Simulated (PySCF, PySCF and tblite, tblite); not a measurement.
# C₈H₁₃O−: conformers and averaged spectra

Aim: find the conformers of C₈H₁₃O− (`CC[C@@H]1C=C(C)C[C@@H]1[O-]`), weigh them, and average their properties.

Computed with tblite 0.8.0 (tight binding) and PySCF 2.14.0 (DFT, with response routines of our own); each step states its level. Atoms count from 0 throughout.

## 1. The molecule as given

22 atoms, charge -1, multiplicity 1; geometry from: MMFF94s geometry.

Bonds of the start (Å): C0–C1 1.53, C0–H10 1.10, C0–H11 1.09, C0–H9 1.09, C1–C2 1.53, C1–H12 1.11, C1–H13 1.11, C2–C3 1.53, C2–C7 1.56, C2–H14 1.09, C3–C4 1.35, C3–H15 1.06, C4–C5 1.49, C4–C6 1.49, C5–H16 1.10, C5–H17 1.09, C5–H18 1.09, C6–C7 1.55, C6–H19 1.09, C6–H20 1.11, C7–H21 1.11, C7–O8 1.32.

## 2. GFN2-xTB relaxation, conformer 1

Job settings and geometry (Å):

```
{"job": {"xc": "GFN2-xTB", "basis": "xTB", "kind": "relax"}, "charge": -1, "multiplicity": 1}
C      2.581000     1.128600     0.447300
C      1.611100     0.048600     0.916400
C      0.841300    -0.627700    -0.221100
C     -0.080300     0.377900    -0.922500
C     -1.366400     0.176000    -0.583500
C     -2.543600     0.973200    -1.027200
C     -1.520800    -0.988400     0.340800
C     -0.178600    -1.749100     0.163900
O      0.139500    -2.401600     1.271600
H      3.158800     1.505700     1.294500
H      2.031800     1.979300     0.015200
H      3.261800     0.738000    -0.302000
H      0.923400     0.478200     1.674000
H      2.219200    -0.711900     1.446500
H      1.543700    -1.021400    -0.950800
H      0.284600     1.154700    -1.546700
H     -3.048200     1.407600    -0.154400
H     -2.246200     1.790600    -1.685100
H     -3.249200     0.345800    -1.562000
H     -2.362900    -1.624600     0.062700
H     -1.694000    -0.620400     1.370600
H     -0.316400    -2.339700    -0.764100
```

Command:

```bash
$ OMP_NUM_THREADS=1 python ens_run.py task.json out
```

The driver reads the study from task.json and runs its stages one after another.

What it wrote:

```text
step      E/eV     max force
  0    -761.07797    2.920
  1    -761.26108    1.273
  2    -761.30750    0.790
  3    -761.33079    0.353
  4    -761.34464    0.328
  5    -761.35784    0.267
  6    -761.36522    0.182
  7    -761.36878    0.133
  8    -761.37158    0.154
  9    -761.37429    0.148
 10    -761.37662    0.118
 11    -761.37851    0.087
 12    -761.38032    0.102
 13    -761.38243    0.137
 14    -761.38479    0.137
 15    -761.38698    0.097
 16    -761.38872    0.088
 17    -761.39009    0.082
 18    -761.39122    0.069
 19    -761.39210    0.061
 20    -761.39281    0.061
 21    -761.39353    0.060
 22    -761.39438    0.075
 23    -761.39527    0.071
 24    -761.39612    0.060
 25    -761.39698    0.071
 26    -761.39801    0.078
 27    -761.39927    0.091
 28    -761.40066    0.085
 29    -761.40203    0.081
 30    -761.40333    0.086
 31    -761.40459    0.072
 32    -761.40569    0.074
 33    -761.40656    0.069
 34    -761.40725    0.058
 35    -761.40796    0.058
 36    -761.40880    0.070
 37    -761.40974    0.082
 38    -761.41061    0.094
 39    -761.41130    0.065
 40    -761.41185    0.058
 41    -761.41240    0.048
 42    -761.41302    0.080
 43    -761.41362    0.079
 44    -761.41410    0.043
 45    -761.41450    0.045
 46    -761.41488    0.049
 47    -761.41528    0.061
 48    -761.41561    0.041
 49    -761.41582    0.031
 50    -761.41582    0.031
 51    -761.41591    0.031
 52    -761.41619    0.027
 53    -761.41628    0.030
 54    -761.41647    0.031
 55    -761.41658    0.027
 56    -761.41673    0.031
 57    -761.41692    0.034
 58    -761.41712    0.030
 59    -761.41728    0.029
 60    -761.41743    0.025
 61    -761.41759    0.033
 62    -761.41779    0.032
 63    -761.41800    0.029
 64    -761.41816    0.034
 65    -761.41827    0.035
 66    -761.41838    0.033
 67    -761.41852    0.027
 68    -761.41867    0.028
 69    -761.41883    0.026
 70    -761.41900    0.029
 71    -761.41916    0.029
 72    -761.41933    0.035
 73    -761.41949    0.029
 74    -761.41962    0.024
 75    -761.41973    0.021
 76    -761.41984    0.026
 77    -761.41994    0.023
 78    -761.42004    0.019
 79    -761.42013    0.018
 80    -761.42022    0.026
 81    -761.42031    0.026
 82    -761.42041    0.024
 83    -761.42051    0.025
 84    -761.42063    0.028
 85    -761.42077    0.032
 86    -761.42090    0.027
 87    -761.42101    0.029
 88    -761.42112    0.026
 89    -761.42123    0.032
 90    -761.42136    0.036
 91    -761.42149    0.026
 92    -761.42161    0.023
 93    -761.42172    0.025
 94    -761.42184    0.030
 95    -761.42197    0.030
 96    -761.42209    0.028
 97    -761.42218    0.025
 98    -761.42227    0.023
 99    -761.42237    0.027
100    -761.42248    0.026
101    -761.42257    0.020
102    -761.42264    0.022
103    -761.42270    0.023
104    -761.42278    0.023
105    -761.42287    0.026
106    -761.42295    0.018
107    -761.42300    0.016
108    -761.42304    0.015
109    -761.42308    0.016
110    -761.42311    0.012
111    -761.42313    0.009
112    -761.42315    0.010
113    -761.42317    0.010
114    -761.42319    0.012
115    -761.42321    0.012
116    -761.42323    0.010
117    -761.42325    0.009
118    -761.42327    0.009
119    -761.42328    0.008
120    -761.42330    0.008
121    -761.42331    0.007
122    -761.42332    0.007
123    -761.42333    0.007
124    -761.42333    0.007
125    -761.42334    0.006
126    -761.42335    0.005
127    -761.42335    0.006
128    -761.42336    0.006
129    -761.42336    0.006
130    -761.42337    0.008
131    -761.42338    0.007
132    -761.42339    0.006
133    -761.42339    0.008
134    -761.42340    0.009
135    -761.42341    0.008
136    -761.42342    0.007
137    -761.42342    0.006
138    -761.42343    0.006
139    -761.42343    0.006
140    -761.42344    0.005
141    -761.42344    0.004
142    -761.42345    0.004
143    -761.42345    0.006
144    -761.42346    0.005
145    -761.42346    0.007
146    -761.42347    0.006
147    -761.42348    0.008
148    -761.42348    0.009
149    -761.42349    0.006
150    -761.42349    0.005
151    -761.42350    0.004
```

It took 1.2 s on 1 thread of AMD EPYC 7B13, shared host.

The energy fell by 0.346 eV, and the atoms moved 0.25 Å (root mean square).

**GFN2-xTB relaxation, conformer 2**

Job settings and geometry (Å):

```
{"job": {"xc": "GFN2-xTB", "basis": "xTB", "kind": "relax"}, "charge": -1, "multiplicity": 1}
C      3.031300    -0.534300     0.352400
C      1.677600     0.160000     0.579300
C      0.703100    -0.022700    -0.579500
C     -0.359100     1.077700    -0.511400
C     -1.548600     0.594700    -0.102600
C     -2.800300     1.360500     0.125900
C     -1.490100    -0.886500     0.112700
C     -0.196400    -1.298700    -0.637600
O      0.342300    -2.367700    -0.065200
H      3.490900    -0.160300    -0.557200
H      2.922400    -1.618100     0.268400
H      3.696400    -0.326400     1.189600
H      1.886900     1.225200     0.744700
H      1.248800    -0.200600     1.527300
H      1.230400     0.093100    -1.531700
H     -0.141600     2.107900    -0.695700
H     -2.653700     2.433300    -0.059400
H     -3.595000     0.998200    -0.529000
H     -3.122500     1.247900     1.172500
H     -2.360600    -1.392700    -0.304300
H     -1.464300    -1.090200     1.198800
H     -0.508100    -1.380700    -1.698800
```

What it wrote:

```text
step      E/eV     max force
  0    -761.02190    2.994
  1    -761.20751    1.336
  2    -761.25673    0.819
  3    -761.27904    0.350
  4    -761.29357    0.324
  5    -761.30765    0.344
  6    -761.31633    0.247
  7    -761.32041    0.128
  8    -761.32375    0.145
  9    -761.32755    0.208
 10    -761.33152    0.202
 11    -761.33497    0.116
 12    -761.33810    0.136
 13    -761.34170    0.180
 14    -761.34611    0.185
 15    -761.35078    0.177
 16    -761.35496    0.137
 17    -761.35841    0.117
 18    -761.36121    0.115
 19    -761.36337    0.096
 20    -761.36494    0.083
 21    -761.36634    0.086
 22    -761.36785    0.094
 23    -761.36933    0.085
 24    -761.37054    0.083
 25    -761.37159    0.072
 26    -761.37274    0.079
 27    -761.37413    0.090
 28    -761.37566    0.084
 29    -761.37719    0.095
 30    -761.37877    0.102
 31    -761.38053    0.120
 32    -761.38232    0.105
 33    -761.38381    0.082
 34    -761.38503    0.071
 35    -761.38625    0.082
 36    -761.38768    0.101
 37    -761.38922    0.091
 38    -761.39064    0.081
 39    -761.39188    0.090
 40    -761.39319    0.080
 41    -761.39468    0.104
 42    -761.39615    0.088
 43    -761.39748    0.097
 44    -761.39878    0.092
 45    -761.40015    0.100
 46    -761.40147    0.103
 47    -761.40247    0.077
 48    -761.40322    0.060
 49    -761.40377    0.053
 50    -761.40425    0.063
 51    -761.40484    0.073
 52    -761.40548    0.079
 53    -761.40611    0.055
 54    -761.40668    0.055
 55    -761.40724    0.051
 56    -761.40786    0.076
 57    -761.40857    0.070
 58    -761.40928    0.060
 59    -761.40980    0.042
 60    -761.41016    0.038
 61    -761.41016    0.038
 62    -761.41032    0.032
 63    -761.41062    0.049
 64    -761.41071    0.046
 65    -761.41084    0.052
 66    -761.41100    0.028
 67    -761.41106    0.019
 68    -761.41115    0.026
 69    -761.41126    0.034
 70    -761.41139    0.034
 71    -761.41153    0.029
 72    -761.41166    0.028
 73    -761.41179    0.031
 74    -761.41192    0.028
 75    -761.41205    0.025
 76    -761.41215    0.027
 77    -761.41223    0.020
 78    -761.41230    0.017
 79    -761.41236    0.019
 80    -761.41242    0.018
 81    -761.41248    0.019
 82    -761.41253    0.016
 83    -761.41258    0.022
 84    -761.41265    0.023
 85    -761.41271    0.021
 86    -761.41278    0.023
 87    -761.41284    0.016
 88    -761.41289    0.014
 89    -761.41294    0.015
 90    -761.41298    0.017
 91    -761.41303    0.018
 92    -761.41308    0.013
 93    -761.41312    0.013
 94    -761.41315    0.013
 95    -761.41318    0.012
 96    -761.41322    0.015
 97    -761.41326    0.014
 98    -761.41329    0.012
 99    -761.41332    0.012
100    -761.41335    0.013
101    -761.41338    0.015
102    -761.41342    0.012
103    -761.41344    0.010
104    -761.41346    0.010
105    -761.41347    0.010
106    -761.41349    0.008
107    -761.41350    0.008
108    -761.41351    0.008
109    -761.41353    0.009
110    -761.41354    0.009
111    -761.41355    0.009
112    -761.41356    0.008
113    -761.41357    0.007
114    -761.41358    0.010
115    -761.41359    0.008
116    -761.41359    0.007
117    -761.41360    0.007
118    -761.41361    0.008
119    -761.41362    0.009
120    -761.41363    0.008
121    -761.41364    0.005
122    -761.41364    0.004
```

Wall time 1.1 s (1 thread of AMD EPYC 7B13, shared host).

Relaxing gained 0.392 eV and moved the atoms by 0.26 Å on average (rms).

## 3. GFN2-xTB relaxation, conformer 3

Job settings and geometry (Å):

```
{"job": {"xc": "GFN2-xTB", "basis": "xTB", "kind": "relax"}, "charge": -1, "multiplicity": 1}
C      3.118100    -0.312900    -0.443400
C      1.745800    -0.992800    -0.421400
C      0.639000    -0.081900     0.106200
C     -0.679000    -0.797200     0.297900
C     -1.728200    -0.035400     0.004200
C     -3.170000    -0.385500     0.085200
C     -1.290000     1.326000    -0.495600
C      0.249400     1.191000    -0.741900
O      0.442300     1.008800    -2.047900
H      3.876100    -1.019100    -0.759400
H      3.380400     0.055200     0.550200
H      3.120200     0.532700    -1.133400
H      1.823800    -1.868000     0.261100
H      1.518300    -1.397700    -1.407800
H      0.929600     0.278800     1.104500
H     -0.743500    -1.811200     0.698300
H     -3.306700    -1.399500     0.467900
H     -3.684200     0.295300     0.765600
H     -3.637500    -0.318400    -0.891600
H     -1.473800     2.062100     0.305100
H     -1.860500     1.639800    -1.374800
H      0.720000     2.049300    -0.252400
```

What it wrote:

```text
step      E/eV     max force
  0    -761.04035    2.946
  1    -761.19627    0.866
  2    -761.23922    0.580
  3    -761.25830    0.362
  4    -761.27211    0.406
  5    -761.28645    0.314
  6    -761.29531    0.222
  7    -761.29972    0.195
  8    -761.30467    0.216
  9    -761.30912    0.154
 10    -761.31277    0.154
 11    -761.31543    0.114
 12    -761.31747    0.143
 13    -761.31942    0.142
 14    -761.32136    0.124
 15    -761.32296    0.103
 16    -761.32419    0.074
 17    -761.32522    0.069
 18    -761.32615    0.067
 19    -761.32700    0.075
 20    -761.32778    0.076
 21    -761.32855    0.064
 22    -761.32932    0.062
 23    -761.33007    0.055
 24    -761.33073    0.066
 25    -761.33127    0.060
 26    -761.33171    0.055
 27    -761.33206    0.038
 28    -761.33206    0.038
 29    -761.33221    0.028
 30    -761.33250    0.026
 31    -761.33261    0.028
 32    -761.33290    0.026
 33    -761.33305    0.038
 34    -761.33319    0.026
 35    -761.33331    0.026
 36    -761.33345    0.027
 37    -761.33356    0.020
 38    -761.33367    0.026
 39    -761.33378    0.024
 40    -761.33391    0.034
 41    -761.33405    0.029
 42    -761.33416    0.026
 43    -761.33425    0.018
 44    -761.33434    0.024
 45    -761.33443    0.028
 46    -761.33454    0.029
 47    -761.33464    0.022
 48    -761.33472    0.020
 49    -761.33479    0.021
 50    -761.33486    0.025
 51    -761.33492    0.025
 52    -761.33499    0.016
 53    -761.33504    0.019
 54    -761.33509    0.021
 55    -761.33514    0.022
 56    -761.33518    0.016
 57    -761.33522    0.011
 58    -761.33524    0.010
 59    -761.33526    0.013
 60    -761.33528    0.009
 61    -761.33529    0.009
 62    -761.33531    0.010
 63    -761.33533    0.014
 64    -761.33535    0.014
 65    -761.33536    0.009
 66    -761.33537    0.008
 67    -761.33538    0.008
 68    -761.33539    0.009
 69    -761.33541    0.008
 70    -761.33542    0.009
 71    -761.33543    0.009
 72    -761.33544    0.011
 73    -761.33545    0.012
 74    -761.33546    0.009
 75    -761.33548    0.008
 76    -761.33549    0.008
 77    -761.33550    0.009
 78    -761.33552    0.010
 79    -761.33554    0.011
 80    -761.33556    0.011
 81    -761.33557    0.013
 82    -761.33559    0.013
 83    -761.33561    0.013
 84    -761.33564    0.013
 85    -761.33567    0.014
 86    -761.33570    0.013
 87    -761.33572    0.010
 88    -761.33574    0.011
 89    -761.33577    0.012
 90    -761.33580    0.016
 91    -761.33584    0.014
 92    -761.33588    0.013
 93    -761.33592    0.013
 94    -761.33596    0.018
 95    -761.33600    0.019
 96    -761.33603    0.016
 97    -761.33607    0.018
 98    -761.33611    0.016
 99    -761.33616    0.021
100    -761.33622    0.020
101    -761.33627    0.015
102    -761.33632    0.015
103    -761.33636    0.016
104    -761.33640    0.018
105    -761.33644    0.014
106    -761.33647    0.010
107    -761.33650    0.010
108    -761.33653    0.017
109    -761.33659    0.023
110    -761.33666    0.030
111    -761.33675    0.031
112    -761.33684    0.018
113    -761.33689    0.018
114    -761.33694    0.019
115    -761.33701    0.023
116    -761.33707    0.018
117    -761.33712    0.019
118    -761.33717    0.016
119    -761.33721    0.017
120    -761.33723    0.013
121    -761.33726    0.011
122    -761.33728    0.013
123    -761.33731    0.016
124    -761.33737    0.023
125    -761.33745    0.020
126    -761.33751    0.017
127    -761.33756    0.018
128    -761.33761    0.017
129    -761.33766    0.018
130    -761.33769    0.019
131    -761.33773    0.015
132    -761.33776    0.014
133    -761.33779    0.013
134    -761.33781    0.009
135    -761.33782    0.007
136    -761.33783    0.008
137    -761.33784    0.008
138    -761.33784    0.005
139    -761.33785    0.005
140    -761.33785    0.005
141    -761.33786    0.005
142    -761.33786    0.006
143    -761.33787    0.005
144    -761.33788    0.006
145    -761.33789    0.008
146    -761.33790    0.008
147    -761.33791    0.009
148    -761.33793    0.010
149    -761.33795    0.012
150    -761.33797    0.012
151    -761.33799    0.010
152    -761.33801    0.011
153    -761.33803    0.011
154    -761.33806    0.013
155    -761.33808    0.009
156    -761.33809    0.008
157    -761.33810    0.008
158    -761.33811    0.011
159    -761.33812    0.010
160    -761.33812    0.005
161    -761.33813    0.004
```

Wall time 1.2 s (1 thread of AMD EPYC 7B13, shared host).

The energy fell by 0.298 eV, and the atoms moved 0.20 Å (root mean square).

**GFN2-xTB relaxation, conformer 4**

Job settings and geometry (Å):

```
{"job": {"xc": "GFN2-xTB", "basis": "xTB", "kind": "relax"}, "charge": -1, "multiplicity": 1}
C      1.769700     1.224400     0.832800
C      2.073700     0.051400    -0.087700
C      0.894100    -0.831200    -0.518400
C     -0.180200     0.001600    -1.224100
C     -1.299400     0.080700    -0.476200
C     -2.538800     0.835900    -0.808400
C     -1.167200    -0.674400     0.807000
C      0.050500    -1.600500     0.549000
O      0.709300    -1.854800     1.665400
H      2.679300     1.767600     1.073800
H      1.315700     0.906700     1.778900
H      1.076900     1.933500     0.355000
H      2.826700    -0.583400     0.419000
H      2.568900     0.444800    -0.981400
H      1.272700    -1.555400    -1.236200
H     -0.021800     0.472100    -2.157700
H     -2.730400     1.594400    -0.034900
H     -2.453400     1.344200    -1.769400
H     -3.392600     0.162600    -0.850500
H     -2.060900    -1.270500     1.022800
H     -1.025500     0.031900     1.645200
H     -0.377900    -2.462200    -0.004800
```

What it wrote:

```text
step      E/eV     max force
  0    -761.02659    2.790
  1    -761.20326    1.543
  2    -761.25011    0.793
  3    -761.27101    0.327
  4    -761.28431    0.322
  5    -761.29677    0.312
  6    -761.30596    0.233
  7    -761.31022    0.155
  8    -761.31310    0.136
  9    -761.31605    0.174
 10    -761.31913    0.165
 11    -761.32222    0.138
 12    -761.32555    0.162
 13    -761.32949    0.224
 14    -761.33379    0.236
 15    -761.33773    0.184
 16    -761.34086    0.110
 17    -761.34323    0.115
 18    -761.34510    0.100
 19    -761.34635    0.062
 20    -761.34711    0.062
 21    -761.34774    0.062
 22    -761.34834    0.056
 23    -761.34876    0.042
 24    -761.34899    0.033
 25    -761.34899    0.033
 26    -761.34909    0.030
 27    -761.34936    0.023
 28    -761.34942    0.024
 29    -761.34964    0.027
 30    -761.34975    0.034
 31    -761.34987    0.024
 32    -761.34997    0.022
 33    -761.35009    0.033
 34    -761.35019    0.036
 35    -761.35029    0.028
 36    -761.35038    0.019
 37    -761.35044    0.015
 38    -761.35049    0.017
 39    -761.35054    0.016
 40    -761.35059    0.017
 41    -761.35063    0.014
 42    -761.35068    0.018
 43    -761.35073    0.017
 44    -761.35079    0.022
 45    -761.35086    0.022
 46    -761.35094    0.023
 47    -761.35102    0.024
 48    -761.35111    0.025
 49    -761.35120    0.026
 50    -761.35126    0.019
 51    -761.35132    0.021
 52    -761.35138    0.021
 53    -761.35146    0.023
 54    -761.35155    0.026
 55    -761.35164    0.021
 56    -761.35174    0.022
 57    -761.35185    0.025
 58    -761.35198    0.031
 59    -761.35213    0.031
 60    -761.35229    0.029
 61    -761.35244    0.024
 62    -761.35258    0.024
 63    -761.35271    0.025
 64    -761.35285    0.030
 65    -761.35299    0.027
 66    -761.35311    0.026
 67    -761.35323    0.028
 68    -761.35336    0.029
 69    -761.35348    0.031
 70    -761.35358    0.020
 71    -761.35366    0.023
 72    -761.35373    0.025
 73    -761.35381    0.029
 74    -761.35390    0.030
 75    -761.35402    0.026
 76    -761.35415    0.024
 77    -761.35428    0.029
 78    -761.35439    0.026
 79    -761.35447    0.021
 80    -761.35453    0.018
 81    -761.35458    0.021
 82    -761.35463    0.024
 83    -761.35467    0.016
 84    -761.35471    0.010
 85    -761.35473    0.009
 86    -761.35474    0.012
 87    -761.35476    0.010
 88    -761.35477    0.010
 89    -761.35479    0.010
 90    -761.35481    0.013
 91    -761.35484    0.015
 92    -761.35487    0.014
 93    -761.35490    0.013
 94    -761.35493    0.014
 95    -761.35495    0.011
 96    -761.35497    0.010
 97    -761.35499    0.010
 98    -761.35501    0.012
 99    -761.35503    0.016
100    -761.35505    0.015
101    -761.35507    0.010
102    -761.35508    0.010
103    -761.35509    0.010
104    -761.35511    0.013
105    -761.35512    0.010
106    -761.35514    0.008
107    -761.35515    0.009
108    -761.35516    0.013
109    -761.35518    0.015
110    -761.35520    0.012
111    -761.35521    0.008
112    -761.35522    0.008
113    -761.35524    0.012
114    -761.35526    0.014
115    -761.35527    0.010
116    -761.35528    0.006
117    -761.35528    0.005
118    -761.35529    0.007
119    -761.35529    0.008
120    -761.35530    0.006
121    -761.35530    0.004
```

Run time: 0.94 s. Hardware: 1 thread of AMD EPYC 7B13, shared host.

The energy fell by 0.329 eV, and the atoms moved 0.15 Å (root mean square).

[end of part 1 of 3]
